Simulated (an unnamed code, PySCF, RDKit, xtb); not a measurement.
# ScSiH3Cl2O: ranking a sample of isomers

Which of a sample of isomers of ScSiH3Cl2O is the most stable in the gas at 298.15 K, and what are its properties? The sample is small against all isomers, and the most stable one of this formula need not be in it. One structure proposed beforehand is put among the starts (marked given), to see whether the search confirms or beats it.

Plan: many cheap relaxations first (GFN2-xTB), then density-functional screening, relaxation at PBE0-D4/def2-SVP, vibrations (at GFN2-xTB) and a final energy. The numbers are computed, not measured.

1 further run of the same task is left out (set aside as unsound or not needed).

### Step 1. Candidates

Isomers were drawn by moving bonds and hydrogen atoms under normal valences; this is a sample, not all of them. O–O, O–halogen and N–halogen bonds and N–N–N chains are not drawn. That gives 1 candidate.

```
label                   SMILES     spin
 c573  [SiH3][O][Sc]([Cl])[Cl]  singlet
```

Candidates are built by distance geometry, with a force field where one applies, in up to four conformers (letters a to d). 6 more come from a given structure, shaken or with two atoms exchanged.

### Step 2. First filter: tight binding

All 10 starts are relaxed the same way. One of them, c286 (given structure with two atoms exchanged), in full:

Contents of start.xyz:

```xyz
8
c286
Cl    -2.029830    -0.016980    -2.865210
Cl     0.408960     2.764110    -2.278660
O      0.438330    -0.754780     1.389020
Sc    -0.483840     0.864760    -1.518860
Si     0.032890     0.038570     0.031280
H     -0.728050    -0.695570     2.284850
H      0.757450    -2.138170     0.999400
H      1.604090    -0.061940     1.958180
```

The run is started by

```bash
$ xtb start.xyz --gfn 2 --opt
```

The program printed, cut to the lines that bear on the results:

```text
* xtb version 6.7.1
[...]
          :  # basis functions                  47          :
[...]
          :  # electrons                        30          :
[...]
          :  Hamiltonian                  GFN2-xTB          :
[...]
          :  net charge                          0          :
          :  unpaired electrons                  0          :
[...]
   *** convergence criteria satisfied after 30 iterations ***
[...]
   *** GEOMETRY OPTIMIZATION CONVERGED AFTER 130 ITERATIONS ***
[...]
   *** convergence criteria satisfied after 3 iterations ***
[...]
         ::                     SUMMARY                     ::
         :::::::::::::::::::::::::::::::::::::::::::::::::::::
         :: total energy             -17.539543642468 Eh    ::
         :: gradient norm              0.000541389732 Eh/a0 ::
         :: HOMO-LUMO gap              0.315217009246 eV    ::
         ::.................................................::
         :: SCC energy               -17.592873918623 Eh    ::
         :: -> isotropic ES            0.107191372150 Eh    ::
         :: -> anisotropic ES         -0.021331286941 Eh    ::
         :: -> anisotropic XC         -0.041446112103 Eh    ::
         :: -> dispersion             -0.006258384997 Eh    ::
         :: repulsion energy           0.053330276155 Eh    ::
         :: add. restraining           0.000000000000 Eh    ::
         :: total charge              -0.000000000000 e     ::
         :::::::::::::::::::::::::::::::::::::::::::::::::::::
[...]
        15        1.9935           -0.3348017              -9.1104 (HOMO)
        16        0.0031           -0.3232177              -8.7952 (LUMO)
[...]
     #   Z          covCN         q      C6AA      α(0)
     1  17 Cl       0.737    -0.565   117.844    16.605
     2  17 Cl       0.737    -0.567   117.943    16.612
     3   8 O        2.187    -0.464    22.080     6.346
     4  21 Sc       2.915     0.666   184.762    30.547
     5  14 Si       1.755     0.254   191.431    29.406
     6   1 H        0.805     0.354     0.578     1.195
     7   1 H        0.805     0.356     0.574     1.190
     8   1 H        0.895    -0.034     3.732     3.023
[...]
     #   Z sym  total        # sym  WBO       # sym  WBO       # sym  WBO
 ---------------------------------------------------------------------------
     1  17 Cl   0.786 --     4 Sc   0.680
     2  17 Cl   0.781 --     4 Sc   0.678
     3   8 O    2.143 --     6 H    0.849     7 H    0.847     4 Sc   0.357
     4  21 Sc   3.207 --     5 Si   1.427     1 Cl   0.680     2 Cl   0.678
                             3 O    0.357
     5  14 Si   2.496 --     4 Sc   1.427     8 H    0.963
     6   1 H    0.872 --     3 O    0.849
     7   1 H    0.870 --     3 O    0.847
     8   1 H    0.996 --     5 Si   0.963
 ---------------------------------------------------------------------------
[...]
molecular dipole:
                 x           y           z       tot (Debye)
 q only:       -0.270      -0.145       1.740
   full:       -1.256      -0.643       0.920       4.281
molecular quadrupole (traceless):
[...]
          | TOTAL ENERGY              -17.539543642468 Eh   |
          | GRADIENT NORM               0.000541389732 Eh/α |
          | HOMO-LUMO GAP               0.315217009246 eV   |
           -------------------------------------------------
[...]
```

### Step 3. What the search left

10 of the 10 relaxations converged; 5 ended on a minimum already found. 5 distinct structures remain:

| label | start | SMILES after | spin | energy (kcal/mol) |
| --- | --- | --- | --- | --- |
| c573c | drawn | [SiH3][O][Sc]([Cl])[Cl] | singlet | 0.0 |
| c286 | altered | [OH2][Sc]([SiH])([Cl])[Cl] ‡ | singlet | 65.0 |
| c216 | altered | [SiH3][O][Sc]([Cl])[Cl] | triplet | 67.5 |
| c002 | altered | [SiH3][O][Sc]([Cl])[Cl] | triplet | 67.8 |
| c721 | altered | [ClH][O][ScH2]1[Si][Cl]1 ‡ | singlet | 128.8 |

‡ marks the bonded skeleton alone, with all bonds drawn single: no Lewis structure was assigned that passes a check against the bond lengths.

GFN2-xTB has no spin polarisation, so it can't rank spin states and is rough for open shells.

### Step 4. Single points on the low minima

A choice of the minima (the low ones first, few conformers of a pattern, up to a cap) and the lowest that fell apart get a single point at r2SCAN-D4/def2-SVP on the tight-binding geometry, and one at HF/STO-3G for comparison. The lowest singlets are also tried as triplets at the same geometry (label ending in t). The first, c573c:

Contents of input.yaml:

```yaml
crystal:
  periodic: [false, false, false]
  atoms:
    - {symbol: Cl, position_ang: [1.730291, -2.443282, 2.433770]}
    - {symbol: Cl, position_ang: [-0.138161, -3.298272, -0.696853]}
    - {symbol: O, position_ang: [0.228956, 0.088255, 0.424417]}
    - {symbol: Sc, position_ang: [0.555506, -1.693963, 0.691228]}
    - {symbol: Si, position_ang: [-0.046511, 1.676046, 0.225792]}
    - {symbol: H, position_ang: [-0.752728, 1.832112, -1.055185]}
    - {symbol: H, position_ang: [1.266103, 2.342066, 0.215050]}
    - {symbol: H, position_ang: [-0.870113, 2.116116, 1.363583]}
basis:
  gaussian: {orbitals: def2-SVP}
scf: {lower_state_search: off}
hamiltonian: {xc: {name: r2SCAN}, dispersion: d4}
output: {orbitals: {seedname: orbitals}}
```

The run is started by

```bash
$ dft run input.yaml --threads 2 --pin off --max-ram 5220MiB --events-out events.jsonl --progress --plain --runs-dir runs
```

The program printed, cut to the lines that bear on the results:

```text
Warning: RAYON_NUM_THREADS=2 ignored (pool sized by the plan → 2); use --threads N
Functional definition: r2SCAN
  name "r2SCAN"
[...]
1285 factors; their error is unknown
[...]
mean field -55707.56620589 eV, -2047.2152981220 hartree, gradient 2.3e-6 eV, S^2 0.000000; 0 other end points of the search recorded, 0 dependent functions left out
reference -55707.56624995 eV, -2047.2152997412 hartree; 40, 40 occupied and 74, 74 virtual orbitals, 1285 factors
Total energy: -55707.61856614 eV, -2047.2172223257 hartree
Checks for a lower state left out: stability, starts, cluster_reference, orbital_swaps, neighbouring_geometries, increment
```

Wall time 1.5 s (2 threads of Intel Xeon 6975P-C (Granite Rapids), shared host).

Relative energies in kcal/mol, each column from its lowest structure that stays in one piece:

```csv
label,SMILES,spin,GFN2-xTB,HF/STO-3G,r2SCAN-D4/def2-SVP
c573c,[SiH3][O][Sc]([Cl])[Cl],singlet,0.0,0.0,0.0
c286t,[OH2][Sc]([SiH])([Cl])[Cl] ‡,triplet,–,–,90.1
c002,[SiH3][O][Sc]([Cl])[Cl],triplet,67.8,110.1,96.9
c216,[SiH3][O][Sc]([Cl])[Cl],triplet,67.5,107.2,97.4
c286,[OH2][Sc]([SiH])([Cl])[Cl] ‡,singlet,65.0,118.2,103.0
```

‡ marks the bonded skeleton alone, with all bonds drawn single: no Lewis structure was assigned that passes a check against the bond lengths.

### Step 5. Refinement at PBE0-D4/def2-SVP

3 candidates are relaxed at PBE0-D4/def2-SVP (chosen among the lowest in one piece, with other spins of them). The first, c573c:

Changes to input.yaml since step 4:

```diff
@@ -1 +1,3 @@
+basis:
+  gaussian: {orbitals: def2-SVP}
 crystal:
@@ -11,6 +13,4 @@
     - {symbol: H, position_ang: [-0.870113, 2.116116, 1.363583]}
-basis:
-  gaussian: {orbitals: def2-SVP}
+hamiltonian: {xc: pbe0, dispersion: d4}
 scf: {lower_state_search: off}
-hamiltonian: {xc: {name: r2SCAN}, dispersion: d4}
-output: {orbitals: {seedname: orbitals}}
+relax: {f_tol: 0.006}
```

The run is started by

```bash
$ dft run input.yaml --threads 2 --pin off --max-ram 5220MiB --events-out events.jsonl --progress --plain --runs-dir runs
```

The program printed, cut to the lines that bear on the results:

```text
Warning: RAYON_NUM_THREADS=2 ignored (pool sized by the plan → 2); use --threads N
[...]
Functional definition: PBE0
  name "PBE0"
[...]
1208 factors; integrals over basis functions are off by at most 5.1e-4 eV
[...]
mean field -55692.46545435 eV, -2046.6603557385 hartree, gradient 8.4e-6 eV, S^2 0.000000; 0 other end points of the search recorded, 0 dependent functions left out
[...]
reference -55692.46553213 eV, -2046.6603585970 hartree; 40, 40 occupied and 74, 74 virtual orbitals, 1208 factors
relax step   1: F+E_penalty+E_count = -55692.64570030 eV  Δ(F+E_penalty+E_count) = +0.000e0 eV  max|allowed force component| = 1.197e0 eV/Å  Δτ_max = 0.0000 Å  (15 SCF iters, accepted)
[...]
relax step   5: F+E_penalty+E_count = -55692.79301166 eV  Δ(F+E_penalty+E_count) = -6.383e-4 eV  max|allowed force component| = 7.483e-3 eV/Å  Δτ_max = 0.0103 Å  (15 SCF iters, accepted)
[...]
Total energy: -55692.79310946 eV, -2046.6723968415 hartree
Atom 0 at     1.789332    -2.391731     2.544869 Å, force    -0.000568    -0.000006    -0.000312 eV/Å
Atom 1 at    -0.217497    -3.278067    -0.813359 Å, force    -0.000349     0.000365     0.000043 eV/Å
Atom 2 at     0.245928     0.015034     0.438911 Å, force     0.001228     0.000289     0.002838 eV/Å
Atom 3 at     0.582972    -1.771381     0.706404 Å, force     0.000311     0.000022    -0.001280 eV/Å
Atom 4 at    -0.042332     1.644216     0.227701 Å, force    -0.000272    -0.001055    -0.000893 eV/Å
Atom 5 at    -0.760496     1.868754    -1.061209 Å, force    -0.000016    -0.000428    -0.000057 eV/Å
Atom 6 at     1.255668     2.381146     0.204047 Å, force    -0.000310     0.000491    -0.000144 eV/Å
Atom 7 at    -0.880232     2.151107     1.354438 Å, force    -0.000025     0.000321    -0.000194 eV/Å
Dipole moment:    -0.080425     0.426793    -0.060468 e Å
Checks for a lower state left out: stability, starts, cluster_reference, orbital_swaps, neighbouring_geometries, increment
```

It took 12 s on 2 threads of Intel Xeon 6975P-C (Granite Rapids), shared host.

Energy change by step (eV): 0.0000, -0.1341, -0.1458, -0.1467, -0.1473, -0.1473.

After the run. Bond lengths: Cl1–Sc4 2.285 Å, Cl2–Sc4 2.285 Å, O3–Sc4 1.838 Å, O3–Si5 1.668 Å, Si5–H6 1.492 Å, Si5–H7 1.493 Å, Si5–H8 1.493 Å. Angles: Cl1–Sc4–Cl2 122.8°, Cl1–Sc4–O3 118.6°, Cl2–Sc4–O3 118.7°, Sc4–O3–Si5 178.7°, O3–Si5–H6 109.8°, O3–Si5–H7 109.5°, O3–Si5–H8 109.5°, H6–Si5–H7 109.3°, H6–Si5–H8 109.3°, H7–Si5–H8 109.4°.

### Step 6. After refinement

```
label     spin  r2SCAN-D4/def2-SVP (kcal/mol)  PBE0-D4/def2-SVP, relaxed (kcal/mol)     time
c573c  singlet                            0.0                                   0.0     12 s
c286t  triplet                           90.1                                  80.5     61 s
 c002  triplet                           96.9                                  92.5  2.6 min
```

c573c: Bond lengths: Cl1–Sc4 2.285 Å, Cl2–Sc4 2.285 Å, O3–Sc4 1.838 Å, O3–Si5 1.668 Å, Si5–H6 1.492 Å, Si5–H7 1.493 Å, Si5–H8 1.493 Å. Angles: Cl1–Sc4–Cl2 122.8°, Cl1–Sc4–O3 118.6°, Cl2–Sc4–O3 118.7°, Sc4–O3–Si5 178.7°, O3–Si5–H6 109.8°, O3–Si5–H7 109.5°, O3–Si5–H8 109.5°, H6–Si5–H7 109.3°, H6–Si5–H8 109.3°, H7–Si5–H8 109.4°.

c286t: Bond lengths: Cl1–Sc4 2.298 Å, Cl2–Sc4 2.293 Å, O3–Sc4 2.181 Å, Sc4–Si5 2.585 Å, O3–H6 0.968 Å, O3–H7 0.969 Å, Si5–H8 1.507 Å. Angles: Cl1–Sc4–Cl2 120.2°, Cl1–Sc4–O3 91.0°, Cl1–Sc4–Si5 114.7°, Cl2–Sc4–O3 91.7°, Cl2–Sc4–Si5 119.7°, O3–Sc4–Si5 110.8°, Sc4–O3–H6 111.6°, Sc4–O3–H7 110.6°, Sc4–Si5–H8 146.4°, H6–O3–H7 107.2°.

c002: Bond lengths: Cl1–Sc4 2.463 Å, Cl2–Sc4 2.310 Å, O3–Sc4 2.022 Å, O3–Si5 1.684 Å, Si5–H6 1.488 Å, Si5–H7 1.488 Å, Si5–H8 1.495 Å. Angles: Cl1–Sc4–Cl2 156.5°, Cl1–Sc4–O3 65.9°, Cl2–Sc4–O3 137.5°, Sc4–O3–Si5 169.6°, O3–Si5–H6 110.7°, O3–Si5–H7 110.7°, O3–Si5–H8 104.2°, H6–Si5–H7 110.9°, H6–Si5–H8 110.1°, H7–Si5–H8 110.1°.

### Step 7. Vibrations and thermal terms

The lowest few in one piece go on as finalists. In this search the thermal terms come from GFN2-xTB at its own nearest minimum. The first, c573c:

Contents of start.xyz:

```xyz
8
c573c
Cl     1.789332    -2.391731     2.544869
Cl    -0.217497    -3.278067    -0.813359
O      0.245928     0.015034     0.438911
Sc     0.582972    -1.771381     0.706404
Si    -0.042332     1.644216     0.227701
H     -0.760496     1.868754    -1.061209
H      1.255668     2.381146     0.204047
H     -0.880232     2.151107     1.354438
```

The run is started by

```bash
$ xtb start.xyz --gfn 2 --ohess tight
```

The program printed, cut to the lines that bear on the results:

```text
* xtb version 6.7.1
[...]
          :  # basis functions                  47          :
[...]
          :  # electrons                        30          :
[...]
          :  Hamiltonian                  GFN2-xTB          :
[...]
          :  net charge                          0          :
          :  unpaired electrons                  0          :
[...]
   *** convergence criteria satisfied after 15 iterations ***
[...]
   *** GEOMETRY OPTIMIZATION CONVERGED AFTER 6 ITERATIONS ***
[...]
   *** convergence criteria satisfied after 3 iterations ***
[...]
         ::                     SUMMARY                     ::
         :::::::::::::::::::::::::::::::::::::::::::::::::::::
         :: total energy             -17.643088538666 Eh    ::
         :: gradient norm              0.000308552518 Eh/a0 ::
         :: HOMO-LUMO gap              1.802517406734 eV    ::
         ::.................................................::
         :: SCC energy               -17.710291088647 Eh    ::
         :: -> isotropic ES            0.121581144774 Eh    ::
         :: -> anisotropic ES          0.005188008190 Eh    ::
         :: -> anisotropic XC         -0.011484464608 Eh    ::
         :: -> dispersion             -0.006027358503 Eh    ::
         :: repulsion energy           0.067202549981 Eh    ::
         :: add. restraining           0.000000000000 Eh    ::
         :: total charge              -0.000000000000 e     ::
         :::::::::::::::::::::::::::::::::::::::::::::::::::::
[...]
        15        2.0000           -0.4266873             -11.6108 (HOMO)
        16                         -0.3604455              -9.8082 (LUMO)
[...]
     #   Z          covCN         q      C6AA      α(0)
     1  17 Cl       0.738    -0.348   110.112    16.051
     2  17 Cl       0.738    -0.347   110.091    16.049
     3   8 O        1.475    -0.562    24.444     6.665
     4  21 Sc       2.328     0.946   183.350    30.460
     5  14 Si       3.664     0.512    97.113    18.887
     6   1 H        0.916    -0.065     4.487     3.313
     7   1 H        0.916    -0.068     4.559     3.340
     8   1 H        0.916    -0.068     4.573     3.345
[...]
          | TOTAL ENERGY              -17.643088538676 Eh   |
          | TOTAL ENTHALPY            -17.604605897828 Eh   |
          | TOTAL FREE ENERGY         -17.651908838900 Eh   |
          | GRADIENT NORM               0.000308751583 Eh/α |
[...]
```

### Step 8. Thermal terms of the finalists

As xtb prints them, at 298.15 K, with its own treatment of low modes:

```
label                        SMILES     spin  lowest mode (cm⁻¹)  zero-point (kcal/mol)  G − E (kcal/mol)
c573c       [SiH3][O][Sc]([Cl])[Cl]  singlet                  13                   17.7              -5.5
c286t  [OH2][Sc]([SiH])([Cl])[Cl] ‡  triplet                 19i                   18.8              -5.1
 c002       [SiH3][O][Sc]([Cl])[Cl]  triplet                 10i                   15.4              -8.5
```

‡ marks the bonded skeleton alone, with all bonds drawn single: no Lewis structure was assigned that passes a check against the bond lengths.

c286t, c002 keep an imaginary mode, a small one that points to a nearly free motion; the harmonic terms are rough for it.

### Step 9. Energies at the top level

Each finalist gets a single point at CCSD(T)/def2-SVP + MP2/def2-TZVPP - MP2/def2-SVP.

c573c, CCSD(T)/def2-SVP:

Contents of input.yaml:

```yaml
crystal:
  periodic: [false, false, false]
  atoms:
    - {symbol: Cl, position_ang: [1.789332, -2.391731, 2.544869]}
    - {symbol: Cl, position_ang: [-0.217497, -3.278067, -0.813359]}
    - {symbol: O, position_ang: [0.245928, 0.015034, 0.438911]}
    - {symbol: Sc, position_ang: [0.582972, -1.771381, 0.706404]}
    - {symbol: Si, position_ang: [-0.042332, 1.644216, 0.227701]}
    - {symbol: H, position_ang: [-0.760496, 1.868754, -1.061209]}
    - {symbol: H, position_ang: [1.255668, 2.381146, 0.204047]}
    - {symbol: H, position_ang: [-0.880232, 2.151107, 1.354438]}
basis:
  gaussian:
    orbitals: def2-SVP
magnetization:
  spin_polarized: false
  initial_magnetization: 0
correlation:
  method: ccsd_t
  frozen_orbitals: {Si: 5, O: 1, Sc: 5, H: 0, Cl: 5}
```

The run is started by

```bash
$ dft run input.yaml --threads 2 --pin off --max-ram 5220MiB --events-out events.jsonl --progress --plain --runs-dir runs
```

The program printed, cut to the lines that bear on the results:

```text
Warning: RAYON_NUM_THREADS=2 ignored (pool sized by the plan → 2); use --threads N
Functional definition: HF
  name "HF"
[...]
1109 factors; integrals over basis functions are off by at most 1.2e-3 eV
[...]
mean field -55621.96488195 eV, -2044.0695074898 hartree, gradient 3.6e-6 eV, S^2 0.000000; 0 other end points of the search recorded, 0 dependent functions left out
21 core orbitals not correlated: weight in the atoms' cores, before any rotation towards them, 1.000 or more for the frozen orbitals, at most 0.000 for the correlated occupied ones
reference -55621.96488195 eV, -2044.0695074898 hartree; 19, 19 occupied and 74, 74 virtual orbitals, 1109 factors
second order -20.63153354 eV of doubles, -0.00000000 eV of singles
cycle   1  -21.44184160 eV  change   -8.1e-1 eV  update   1.3e-1
[...]
cycle  10  -22.09879841 eV  change   -1.5e-5 eV  update   1.4e-5
perturbative correction -0.56286492 eV, -0.0206849044 hartree
Total energy: -55644.62654528 eV, -2044.9023082566 hartree
```

Wall time 7.5 s (2 threads of Intel Xeon 6975P-C (Granite Rapids), shared host).

### Step 10. c573c at MP2/def2-TZVPP

Changes to input.yaml since step 9:

```diff
@@ -13,8 +13,6 @@
   gaussian:
-    orbitals: def2-SVP
-magnetization:
-  spin_polarized: false
-  initial_magnetization: 0
+    orbitals: def2-TZVPP
+total_charge: 0
 correlation:
-  method: ccsd_t
+  method: mp2
   frozen_orbitals: {Si: 5, O: 1, Sc: 5, H: 0, Cl: 5}
```

The run is started by

```bash
$ dft run input.yaml --threads 2 --pin off --max-ram 5220MiB --events-out events.jsonl --progress --plain --runs-dir runs
```

The program printed:

```text
Warning: RAYON_NUM_THREADS=2 ignored (pool sized by the plan → 2); use --threads N
[... 2 set-up lines as earlier in the session ...]
  exchange = exact_x
  correlation = 0
1607 factors; integrals over basis functions are off by at most 1.1e-3 eV
mean field evaluation 1: about -55633.3463 eV, gradient 4.9e1 eV
mean field evaluation 2: about -55633.5431 eV, gradient 5.0e1 eV
mean field evaluation 4: about -55638.6676 eV, gradient 3.6e0 eV
mean field evaluation 8: about -55638.7449 eV, gradient 3.3e-1 eV
mean field evaluation 16: about -55638.7455 eV, gradient 1.3e-6 eV
mean field -55638.74553513 eV, -2044.6861851199 hartree, gradient 1.3e-6 eV, S^2 0.000000; 0 other end points of the search recorded, 0 dependent functions left out
21 core orbitals not correlated: weight in the atoms' cores, before any rotation towards them, 1.000 or more for the frozen orbitals, at most 0.000 for the correlated occupied ones
reference -55638.74553513 eV, -2044.6861851199 hartree; 19, 19 occupied and 223, 223 virtual orbitals, 1607 factors
second order -27.92177068 eV of doubles, -0.00000000 eV of singles
Total energy: -55666.66730582 eV, -2045.7122912665 hartree
```

Wall time 5.7 s (2 threads of Intel Xeon 6975P-C (Granite Rapids), shared host); peak memory 0.72 GiB.

(Continued in part 2 of 2.)
